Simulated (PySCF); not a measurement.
# CH8AsNSi (SMILES C[SiH](N)[AsH2]): levels of theory compared

Wanted: a comparison of 6 runs (HF/STO-3G, HF/6-31G, HF/def2-SVP, B3LYP/6-31G*, MP2/pcseg-1, MP2/def2-TZVP) of CH8AsNSi. 

Program for the calculation: PySCF 2.14.0.

**1. The system as given**

CH8AsNSi: 12 atoms, total charge 0, spin state singlet. SMILES: `C[SiH](N)[AsH2]`. The shape comes from GFN2-xTB, which is rough for such elements, and wasn't checked as a minimum. This is one conformer, not always the lowest.

Bond lengths: C1–Si2 1.900 Å, Si2–N3 1.730 Å, Si2–As4 2.336 Å, C1–H5 1.085 Å, C1–H6 1.087 Å, C1–H7 1.086 Å, Si2–H8 1.486 Å, N3–H9 1.008 Å, N3–H10 1.008 Å, As4–H11 1.500 Å, As4–H12 1.505 Å. Some angles: C1–Si2–N3 105.7°, C1–Si2–As4 111.2°, N3–Si2–As4 109.4°, C1–Si2–H8 107.3°, N3–Si2–H8 113.3°, As4–Si2–H8 109.9°, Si2–C1–H5 111.8°, Si2–C1–H6 110.3°, Si2–C1–H7 111.2°, Si2–N3–H9 118.4°.

**2. Energy and gradient at HF/STO-3G (run 1)**

mol.xyz

```xyz
12

C     -1.134390     1.263470     0.388410
Si     0.282720     0.263380    -0.387920
N      1.214290    -0.334960     0.941080
As    -0.534920    -1.534220    -1.636580
H     -0.766040     2.117570     0.946620
H     -1.799830     1.637790    -0.384800
H     -1.722460     0.651830     1.066200
H      1.042970     1.187200    -1.269120
H      1.892320    -1.059040     0.763020
H      1.575400     0.309660     1.626920
H     -0.870070    -2.314300    -0.399980
H      0.820000    -2.188370    -1.653860
```

run.py

```python
# C[SiH](N)[AsH2]
from pyscf import gto

mol = gto.M(
    atom='mol.xyz',
    max_memory=1860,
    spin=0,
    basis='sto-3g',
    verbose=4,
)

mf = mol.RHF()
mf.conv_tol = 1e-10
mf.kernel()
if not mf.converged:
    mf = mf.newton().run(mf.mo_coeff, mf.mo_occ)

energy = mf.e_tot
print('E = %.10f Eh' % energy)
grad = mf.nuc_grad_method().kernel()
dip = mf.dip_moment()
pop, q = mf.mulliken_pop()
```

On the command line:

```
OMP_NUM_THREADS=1 python run.py
```

The log of the run:

```text
PySCF version 2.14.0

[... 64 lines left out ...]
converged SCF energy = -2590.7386849832
[... 12 lines left out ...]
Dipole moment(X, Y, Z, Debye):  1.38542,  0.44900,  0.44123
[... 19 lines left out ...]
pop of  2 N 2pz           1.34432
pop of  3 As 1s           1.99999
pop of  3 As 2s           1.99934
pop of  3 As 3s           1.99864
pop of  3 As 4s           1.73819
pop of  3 As 2px          1.99967
pop of  3 As 2py          1.99966
pop of  3 As 2pz          1.99972
pop of  3 As 3px          1.98455
pop of  3 As 3py          1.98365
pop of  3 As 3pz          1.98670
pop of  3 As 4px          1.03361
pop of  3 As 4py          0.97635
pop of  3 As 4pz          1.20225
pop of  3 As 3dxy         1.99578
pop of  3 As 3dyz         1.99459
pop of  3 As 3dz^2        1.99631
pop of  3 As 3dxz         1.99889
pop of  3 As 3dx2-y2      1.99719
pop of  4 H 1s            0.94987
pop of  5 H 1s            0.95049
pop of  6 H 1s            0.94642
pop of  7 H 1s            1.17486
pop of  8 H 1s            0.85601
pop of  9 H 1s            0.84950
pop of  10 H 1s           1.09405
pop of  11 H 1s           1.10464
 ** Mulliken atomic charges  **
charge of    0C =     -0.36578
charge of    1Si =      0.79187
charge of    2N =     -0.61516
charge of    3As =      0.11492
charge of    4H =      0.05013
charge of    5H =      0.04951
charge of    6H =      0.05358
charge of    7H =     -0.17486
charge of    8H =      0.14399
charge of    9H =      0.15050
charge of   10H =     -0.09405
charge of   11H =     -0.10464
```

It took 4.5 s on 1 thread of Intel Xeon Platinum 8488C (Sapphire Rapids), shared host; peak memory 0.12 GiB.

**3. Energy and forces at HF/6-31G (run 2)**

input.py

```python
from pyscf import gto, scf

system = gto.Mole()
system.atom = '''
C     -2.143686     2.387612     0.733989
Si     0.534263     0.497716    -0.733063
N      2.294676    -0.632983     1.778383
As    -1.010852    -2.899256    -3.092688
H     -1.447606     4.001627     1.788853
H     -3.401186     3.094975    -0.727167
H     -3.254978     1.231780     2.014826
H      1.970928     2.243483    -2.398289
H      3.575967    -2.001296     1.441899
H      2.977075     0.585173     3.074433
H     -1.644194    -4.373393    -0.755853
H      1.549575    -4.135420    -3.125342
'''
system.unit = 'bohr'
system.spin = 0
system.basis = '6-31g'
system.verbose = 3
system.max_memory = 1860
system.charge = 0
system.build()

mf = scf.RHF(system)
mf.conv_tol = 1e-10
mf.kernel()
if not mf.converged:
    mf = mf.newton().run(mf.mo_coeff, mf.mo_occ)

energy = mf.e_tot
print('Final energy', energy)
grad = mf.nuc_grad_method().kernel()
mf.analyze()
```

On the command line:

```
OMP_NUM_THREADS=1 python input.py
```

The log of the run:

```text
converged SCF energy = -2619.66882168508
[... 13 lines left out ...]
MO #4   energy= -50.1286251461526  occ= 2
[... 6 lines left out ...]
MO #11  energy= -5.85696886755009  occ= 2
[... 6 lines left out ...]
MO #18  energy= -2.0673857091629   occ= 2
[... 6 lines left out ...]
MO #25  energy= -0.687642091204119 occ= 2
[... 6 lines left out ...]
MO #32  energy= -0.423942433419958 occ= 2
[... 6 lines left out ...]
MO #39  energy= 0.210124738816606  occ= 0
[... 6 lines left out ...]
MO #46  energy= 0.355683633579727  occ= 0
[... 6 lines left out ...]
MO #53  energy= 0.604271194108614  occ= 0
[... 6 lines left out ...]
MO #60  energy= 1.17379347785783   occ= 0
[... 6 lines left out ...]
MO #67  energy= 1.31223679998571   occ= 0
[... 6 lines left out ...]
MO #74  energy= 3.70460462495993   occ= 0
[... 13 lines left out ...]
Dipole moment(X, Y, Z, Debye):  1.45458,  0.74432,  1.00280
```

Wall time 11 s (1 thread of Intel Xeon Platinum 8488C (Sapphire Rapids), shared host); peak memory 0.15 GiB.

**4. Energy and forces at HF/def2-SVP (run 3)**

run.py

```python
from pyscf import gto

mol = gto.M(
    atom='''
C     -2.143686     2.387612     0.733989
Si     0.534263     0.497716    -0.733063
N      2.294676    -0.632983     1.778383
As    -1.010852    -2.899256    -3.092688
H     -1.447606     4.001627     1.788853
H     -3.401186     3.094975    -0.727167
H     -3.254978     1.231780     2.014826
H      1.970928     2.243483    -2.398289
H      3.575967    -2.001296     1.441899
H      2.977075     0.585173     3.074433
H     -1.644194    -4.373393    -0.755853
H      1.549575    -4.135420    -3.125342
''',
    basis='def2-svp',
    spin=0,
    unit='bohr',
    charge=0,
    max_memory=1860,
    verbose=4,
)

calc0 = mol.RHF()
calc0.conv_tol = 1e-10
calc0.kernel()
if not calc0.converged:
    calc0 = calc0.newton().run(calc0.mo_coeff, calc0.mo_occ)

energy = calc0.e_tot
print('E = %.10f Eh' % energy)
grad = calc0.nuc_grad_method().kernel()
dip = calc0.dip_moment()
pop, q = calc0.mulliken_pop()
```

On the command line:

```
OMP_NUM_THREADS=1 python run.py
```

The log of the run:

```text
PySCF version 2.14.0

[... 68 lines left out ...]
converged SCF energy = -2619.7043970165
[... 12 lines left out ...]
Dipole moment(X, Y, Z, Debye):  1.23891,  0.50802,  1.10459
[... 92 lines left out ...]
pop of  6 H 2py           0.00901
pop of  6 H 2pz           0.00956
pop of  7 H 1s            0.75483
pop of  7 H 2s            0.40230
pop of  7 H 2px           0.00292
pop of  7 H 2py           0.00441
pop of  7 H 2pz           0.00366
pop of  8 H 1s            0.70943
pop of  8 H 2s            0.10050
pop of  8 H 2px           0.01780
pop of  8 H 2py           0.02114
pop of  8 H 2pz           0.01084
pop of  9 H 1s            0.70811
pop of  9 H 2s            0.10085
pop of  9 H 2px           0.01196
pop of  9 H 2py           0.01750
pop of  9 H 2pz           0.02019
pop of  10 H 1s           0.70816
pop of  10 H 2s           0.30860
pop of  10 H 2px          0.00227
pop of  10 H 2py          0.00501
pop of  10 H 2pz          0.00984
pop of  11 H 1s           0.70945
pop of  11 H 2s           0.32766
pop of  11 H 2px          0.01040
pop of  11 H 2py          0.00426
pop of  11 H 2pz          0.00238
 ** Mulliken atomic charges  **
charge of    0C =     -0.38883
charge of    1Si =      0.82645
charge of    2N =     -0.53615
charge of    3As =     -0.09729
charge of    4H =      0.05442
charge of    5H =      0.05505
charge of    6H =      0.06081
charge of    7H =     -0.16812
charge of    8H =      0.14028
charge of    9H =      0.14139
charge of   10H =     -0.03388
charge of   11H =     -0.05414
```

It took 15 s on 1 thread of Intel Xeon Platinum 8488C (Sapphire Rapids), shared host; peak memory 0.3 GiB.

Runs 4 to 5 aren't shown in full; the table further down has their settings and results.

**5. Energy and gradient at MP2/def2-TZVP (run 6)**

input.py

```python
import pyscf.grad
from pyscf import gto, scf, mp

molecule = gto.Mole()
molecule.atom = '''
C     -1.134390     1.263470     0.388410
Si     0.282720     0.263380    -0.387920
N      1.214290    -0.334960     0.941080
As    -0.534920    -1.534220    -1.636580
H     -0.766040     2.117570     0.946620
H     -1.799830     1.637790    -0.384800
H     -1.722460     0.651830     1.066200
H      1.042970     1.187200    -1.269120
H      1.892320    -1.059040     0.763020
H      1.575400     0.309660     1.626920
H     -0.870070    -2.314300    -0.399980
H      0.820000    -2.188370    -1.653860
'''
molecule.max_memory = 1860
molecule.basis = 'def2-tzvp'
molecule.charge = 0
molecule.verbose = 4
molecule.build()

mf = scf.RHF(molecule)
mf.conv_tol = 1e-10
mf.kernel()
if not mf.converged:
    mf = mf.newton().run(mf.mo_coeff, mf.mo_occ)

pt = mp.MP2(mf, frozen=16).run()
e_tot = pt.e_tot
print('E = %.10f Eh' % e_tot)
grad = pt.Gradients().kernel()
mf.analyze()
```

On the command line:

```
OMP_NUM_THREADS=1 python input.py
```

The log of the run:

```text
PySCF version 2.14.0

[... 102 lines left out ...]
MO #8   energy= -11.2002356519338  occ= 2
[... 16 lines left out ...]
MO #25  energy= -0.673662038694907 occ= 2
[... 16 lines left out ...]
MO #42  energy= 0.215591878438541  occ= 0
[... 16 lines left out ...]
MO #59  energy= 0.506470894536896  occ= 0
[... 16 lines left out ...]
MO #76  energy= 0.820633662314538  occ= 0
[... 16 lines left out ...]
MO #93  energy= 1.34175695075491   occ= 0
[... 16 lines left out ...]
MO #110 energy= 1.75890033341778   occ= 0
[... 16 lines left out ...]
MO #127 energy= 2.26221691500979   occ= 0
[... 16 lines left out ...]
MO #144 energy= 2.77511603317972   occ= 0
[... 16 lines left out ...]
MO #161 energy= 3.51263592744822   occ= 0
[... 16 lines left out ...]
MO #178 energy= 4.68933948334248   occ= 0
[... 16 lines left out ...]
MO #195 energy= 33.0655957468956   occ= 0
[... 171 lines left out ...]
pop of  7 H 2py           0.00239
pop of  7 H 2pz           0.00178
pop of  8 H 1s            0.76075
pop of  8 H 2s            0.00545
pop of  8 H 3s            0.00334
pop of  8 H 2px           0.00103
pop of  8 H 2py           0.00114
pop of  8 H 2pz           0.00067
pop of  9 H 1s            0.76053
pop of  9 H 2s            0.00555
pop of  9 H 3s            0.00334
pop of  9 H 2px           0.00076
pop of  9 H 2py           0.00078
pop of  9 H 2pz           0.00123
pop of  10 H 1s           1.02681
pop of  10 H 2s           0.00435
pop of  10 H 3s           0.00101
pop of  10 H 2px          0.00022
pop of  10 H 2py          0.00144
pop of  10 H 2pz          0.00320
pop of  11 H 1s           1.03776
pop of  11 H 2s           0.00349
pop of  11 H 3s           0.00101
pop of  11 H 2px          0.00347
pop of  11 H 2py          0.00113
pop of  11 H 2pz          0.00015
 ** Mulliken atomic charges  **
charge of    0C =     -0.57493
charge of    1Si =      0.89060
charge of    2N =     -0.78461
charge of    3As =     -0.04708
charge of    4H =      0.10731
charge of    5H =      0.10688
charge of    6H =      0.11000
charge of    7H =     -0.17958
charge of    8H =      0.22763
charge of    9H =      0.22782
charge of   10H =     -0.03702
charge of   11H =     -0.04701
Dipole moment(X, Y, Z, Debye):  1.13491,  0.53936,  1.01369
```

It took 4 min on 1 thread of Intel Xeon Platinum 8488C (Sapphire Rapids), shared host; peak memory 3.1 GiB.

**6. The series**

```
run                               level  integration grid  frozen core orbitals   energy (Eh)  dipole moment (D) of the reference  HOMO energy (eV)  LUMO energy (eV)  wall time
  1                           HF/STO-3G                 –                     –  -2590.738685                                1.52             -7.24              9.78      4.5 s
  2                            HF/6-31G                 –                     –  -2619.668822                                1.92             -9.60              3.72       11 s
  3                         HF/def2-SVP                 –                     –  -2619.704397                                1.74             -9.65              3.84       15 s
  4  B3LYP/6-31G* (spherical functions)                 5                     –  -2622.822241                                1.80             -6.61              0.58       44 s
  5                         MP2/pcseg-1                 –                    16  -2620.342536                                1.78             -9.73              3.59       38 s
  6                       MP2/def2-TZVP                 –                    16  -2620.971341                                1.61             -9.66              3.21      4 min
```

**7. Summary of results**

| quantity | value |
| --- | --- |
| run 6: total energy | -2620.97134 Eh |
| run 6: dipole moment (Hartree–Fock density) | 1.61 D |
| run 6: HOMO energy (Hartree–Fock orbitals) | -9.66 eV |
| run 6: LUMO energy (Hartree–Fock orbitals) | 3.21 eV |
| run 6: HOMO–LUMO gap (Hartree–Fock orbitals) | 12.86 eV |
| run 6: correlation energy (16 core orbitals frozen) | -771.6 mEh |
| run 6: largest force on an atom | 1.111 eV/Å |

Over runs 1, 2, 3, 4 the dipole moment (its size) runs from 1.52 D (HF/STO-3G) to 1.92 D (HF/6-31G). Over runs 1, 2, 3, 4 the HOMO–LUMO gap runs from 7.19 eV (B3LYP/6-31G*) to 17.02 eV (HF/STO-3G). The two ends differ in method and basis. In run 1 the basis is minimal, so the values are rough. All runs together took 5.9 min, the longest 4 min.
